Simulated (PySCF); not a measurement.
# C4H8BFO2: runs on many settings, part 2 of 2

PySCF 2.14.0. Atoms count from 0. The steps go on from the part before.

## (5) Nuclear shieldings: mPW1PW91/pcSseg-1 in chloroform

What the job is given:

```
{"job": {"kind": "nmr", "xc": "mPW1PW91", "basis": "pcSseg-1", "solvent": "chloroform", "pop": true, "scf": {"conv": 1e-06, "damp": 0.2}}, "charge": 0, "multiplicity": 1}
C      2.131931     0.463961    -0.383660
C      1.044041    -0.254042     0.405954
C     -0.271216    -0.287489    -0.371411
O     -0.759775     1.024069    -0.598014
B     -1.954999     1.162315     0.008150
O     -2.351012     0.019773     0.656243
C     -1.424832    -0.969521     0.405754
F     -2.005527    -1.947389    -0.370681
H      2.347946    -0.068984    -1.306437
H      1.803368     1.469008    -0.633764
H      3.044659     0.527524     0.202744
H      1.346343    -1.281436     0.619110
H      0.873676     0.262745     1.353466
H     -0.133986    -0.779817    -1.341506
H     -2.579484     2.137876     0.008161
H     -1.118730    -1.469648     1.334479
```

Level: GIAO mPW1PW91/pcSseg-1 NMR shielding, non-relativistic, IEF-PCM chloroform.

The log of the run:

```text
damping 0.20 in the first 6 cycles
final grid: 133040 points
cycle   1  E = -432.1842359180  dE =  1.223e+00  |g| = 9.310e-01  |ddm| = 3.427e+00
cycle   2  E = -432.2018243458  dE = -1.759e-02  |g| = 8.903e-01  |ddm| = 9.902e-01
cycle   3  E = -432.2142719377  dE = -1.245e-02  |g| = 8.620e-01  |ddm| = 9.293e-01
cycle   4  E = -432.2165362438  dE = -2.264e-03  |g| = 8.405e-01  |ddm| = 8.883e-01
cycle   5  E = -432.2233583717  dE = -6.822e-03  |g| = 8.316e-01  |ddm| = 8.745e-01
cycle   6  E = -432.0666970225  dE =  1.567e-01  |g| = 1.250e+00  |ddm| = 1.132e+00
cycle   7  E = -431.7972971517  dE =  2.694e-01  |g| = 1.847e+00  |ddm| = 1.568e+00
cycle   8  E = -432.3336076452  dE = -5.363e-01  |g| = 7.506e-02  |ddm| = 8.391e-01
cycle   9  E = -432.3343579407  dE = -7.503e-04  |g| = 4.023e-02  |ddm| = 5.407e-02
cycle  10  E = -432.3346362238  dE = -2.783e-04  |g| = 6.339e-03  |ddm| = 2.476e-02
cycle  11  E = -432.3346422347  dE = -6.011e-06  |g| = 2.903e-03  |ddm| = 5.573e-03
cycle  12  E = -432.3346439770  dE = -1.742e-06  |g| = 4.486e-04  |ddm| = 2.147e-03
cycle  13  E = -432.3346440067  dE = -2.963e-08  |g| = 1.866e-04  |ddm| = 3.594e-04
converged SCF energy = -432.3346440067

GIAO shielding tensors (ppm)
atom      isotropic    diamagn.    paramagn.     s11        s22        s33       span
  0 C      173.485     246.248     -72.763    161.725    172.040    186.691     24.966
  1 C      153.501     248.956     -95.456    142.546    150.232    167.724     25.178
  2 C       96.561     249.396    -152.835     76.349     93.486    119.849     43.500
  3 O      173.758     395.153    -221.395     29.860    220.648    270.767    240.908
  4 B       72.525     199.909    -127.384     58.264     75.769     83.542     25.278
  5 O      148.552     394.218    -245.667     36.150    153.054    256.451    220.302
  6 C       65.956     249.180    -183.224     44.589     68.475     84.803     40.215
  7 F      308.720     473.528    -164.809    222.328    329.002    374.828    152.500
  8 H       30.703      29.262       1.441     26.560     28.419     37.130     10.571
  9 H       30.249      29.846       0.404     24.962     30.179     35.607     10.645
 10 H       30.507      27.999       2.508     25.861     27.663     37.997     12.136
 11 H       29.972      31.462      -1.489     24.964     29.413     35.539     10.575
 12 H       30.365      32.092      -1.726     25.840     30.535     34.721      8.881
 13 H       27.253      32.104      -4.852     24.852     26.453     30.453      5.601
 14 H       27.660      30.080      -2.420     24.941     26.210     31.828      6.887
 15 H       25.544      30.278      -4.734     23.232     25.547     27.854      4.622
```

Run time: 33 s. Hardware: 1 thread of Intel Xeon Platinum 8488C, shared host; peak memory 1 GiB.

This run: δ C6 120.8, C2 90.2, C1 33.2, C0 13.2, H15 6.20, H13 4.49 ppm.

## (6) Shielding tensors: LDA/6-31G*

Settings changed since step 5:

```diff
@@ -1,2 +1,2 @@
-{"job": {"kind": "nmr", "xc": "mPW1PW91", "basis": "pcSseg-1", "solvent": "chloroform", "pop": true, "scf": {"conv": 1e-06, "damp": 0.2}}, "charge": 0, "multiplicity": 1}
+{"job": {"kind": "nmr", "xc": "LDA", "basis": "6-31G*", "pop": true, "scf": {"diis": false, "max_cycle": 61}}, "charge": 2, "multiplicity": 1}
 C      2.131931     0.463961    -0.383660
```

Level: GIAO LDA/6-31G* NMR shielding, non-relativistic, gas phase.

The log of the run:

```text
final grid: 133040 points
cycle   1  E = -427.6675372929  dE =  2.189e+00  |g| = 1.149e+00  |ddm| = 3.777e+00
cycle   2  E = -424.8123523261  dE =  2.855e+00  |g| = 3.617e+00  |ddm| = 4.330e+00
cycle   3  E = -383.3979156580  dE =  4.141e+01  |g| = 8.924e+00  |ddm| = 2.004e+01
cycle   4  E = -240.9225364027  dE =  1.425e+02  |g| = 1.859e+01  |ddm| = 2.649e+01
cycle   5  E = -238.4310305597  dE =  2.492e+00  |g| = 1.546e+01  |ddm| = 2.697e+01
cycle   6  E = -173.6698076153  dE =  6.476e+01  |g| = 1.531e+01  |ddm| = 2.956e+01
cycle   7  E = -179.4231478255  dE = -5.753e+00  |g| = 1.507e+01  |ddm| = 3.595e+01
cycle   8  E = -135.7205213434  dE =  4.370e+01  |g| = 1.592e+01  |ddm| = 3.715e+01
cycle   9  E = -172.6623134731  dE = -3.694e+01  |g| = 1.551e+01  |ddm| = 3.383e+01
cycle  10  E = -136.3603559847  dE =  3.630e+01  |g| = 1.589e+01  |ddm| = 3.390e+01
[... 41 cycles left out ...]
cycle  52  E = -136.1740821998  dE =  3.660e+01  |g| = 1.587e+01  |ddm| = 3.390e+01
cycle  53  E = -172.7759085643  dE = -3.660e+01  |g| = 1.550e+01  |ddm| = 3.390e+01
cycle  54  E = -136.1740821998  dE =  3.660e+01  |g| = 1.587e+01  |ddm| = 3.390e+01
cycle  55  E = -172.7759085643  dE = -3.660e+01  |g| = 1.550e+01  |ddm| = 3.390e+01
cycle  56  E = -136.1740821998  dE =  3.660e+01  |g| = 1.587e+01  |ddm| = 3.390e+01
cycle  57  E = -172.7759085643  dE = -3.660e+01  |g| = 1.550e+01  |ddm| = 3.390e+01
cycle  58  E = -136.1740821998  dE =  3.660e+01  |g| = 1.587e+01  |ddm| = 3.390e+01
cycle  59  E = -172.7759085643  dE = -3.660e+01  |g| = 1.550e+01  |ddm| = 3.390e+01
cycle  60  E = -136.1740821998  dE =  3.660e+01  |g| = 1.587e+01  |ddm| = 3.390e+01
cycle  61  E = -172.7759085643  dE = -3.660e+01  |g| = 1.550e+01  |ddm| = 3.390e+01
SCF not converged, last energy = -172.7759085643
```

Wall time 50 s (1 thread of Intel Xeon Platinum 8488C, shared host).

Diagnosis: The SCF swings between two densities 36.60 Eh apart: plain iteration without DIIS overshoots. Besides, the charge was set to +2 in this input. Cure: turn DIIS on, and undo the other change. Numbers printed on the way are no properties of the molecule.

## (7) Side by side: NMR shifts

Shifts (ppm) of some atoms, chosen among heavy atoms and hydrogens apart, with basis size and wall time:

| run | C6 | C2 | C1 | C0 | H15 | H13 | H11 | functions | time |
| --- | --- | --- | --- | --- | --- | --- | --- | --- | --- |
| PBE0/pcSseg-1 | 120.0 | 89.4 | 33.1 | 12.8 | 6.00 | 4.34 | 1.61 | 176 | 36 s |
| mPW1PW91/pcSseg-1 in chloroform | 120.8 | 90.2 | 33.2 | 13.2 | 6.20 | 4.49 | 1.77 | 176 | 33 s |

## (8) What came out

What follows sums up all 2 parts.

```
                                                                  quantity                                            value
                                    13C shifts against TMS (PBE0/pcSseg-1)                      120.0, 89.4, 33.1, 12.8 ppm
    1H shifts against TMS (PBE0/pcSseg-1, means over atoms taken as alike)           6.00, 4.34, 4.13, 1.61, 1.28, 1.27 ppm
                                    17O shifts against H2O (PBE0/pcSseg-1)                                 191.7, 163.8 ppm
                               11B shifts against BF3·OEt2 (PBE0/pcSseg-1)                                         27.6 ppm
                                  19F shifts against CFCl3 (PBE0/pcSseg-1)                                       -130.7 ppm
potential on the surface of density 0.002 e/bohr³, 1st and 99th percentile                               -1.15 V and 1.20 V
                                           lowest singlet (PBE0/def2-SVPD)                      8.14 eV (152 nm), f = 0.060
                                                            lowest triplet                                          7.17 eV
                                                  range of the shift of C6                               120.0 to 120.8 ppm
                                             property runs in this session  5, of which 1 failed and 1 gave unsound results
```

In words: Single values in the summary come from the first sound run of each kind (PBE0/pcSseg-1; PBE0/def2-SVPD), which need not be the best level. H15 (hydrogen on an sp3 CH bonded to F and O) lies farthest downfield among hydrogen, at 6.00 ppm; its carbon carries F and O, an electronegative neighbour. At PBE0/pcSseg-1: The widest tensor belongs to O3: span 239 ppm, with a paramagnetic part of -222 ppm. The first singlet state (HOMO→LUMO 0.88) lies at 8.14 eV and is bright. The lowest triplet lies 0.97 eV below the lowest singlet (triplets in Tamm-Dancoff, singlets in full TDDFT). Among the atoms with a shift in every run: Across the 2 runs the shift of C6 moves most, between 120.0 (PBE0/pcSseg-1) and 120.8 ppm (mPW1PW91/pcSseg-1 in chloroform). Each shift counts from a reference computed in the same medium, and that reference moves with the solvent too, so shifts and shieldings show the solvent's effect differently.
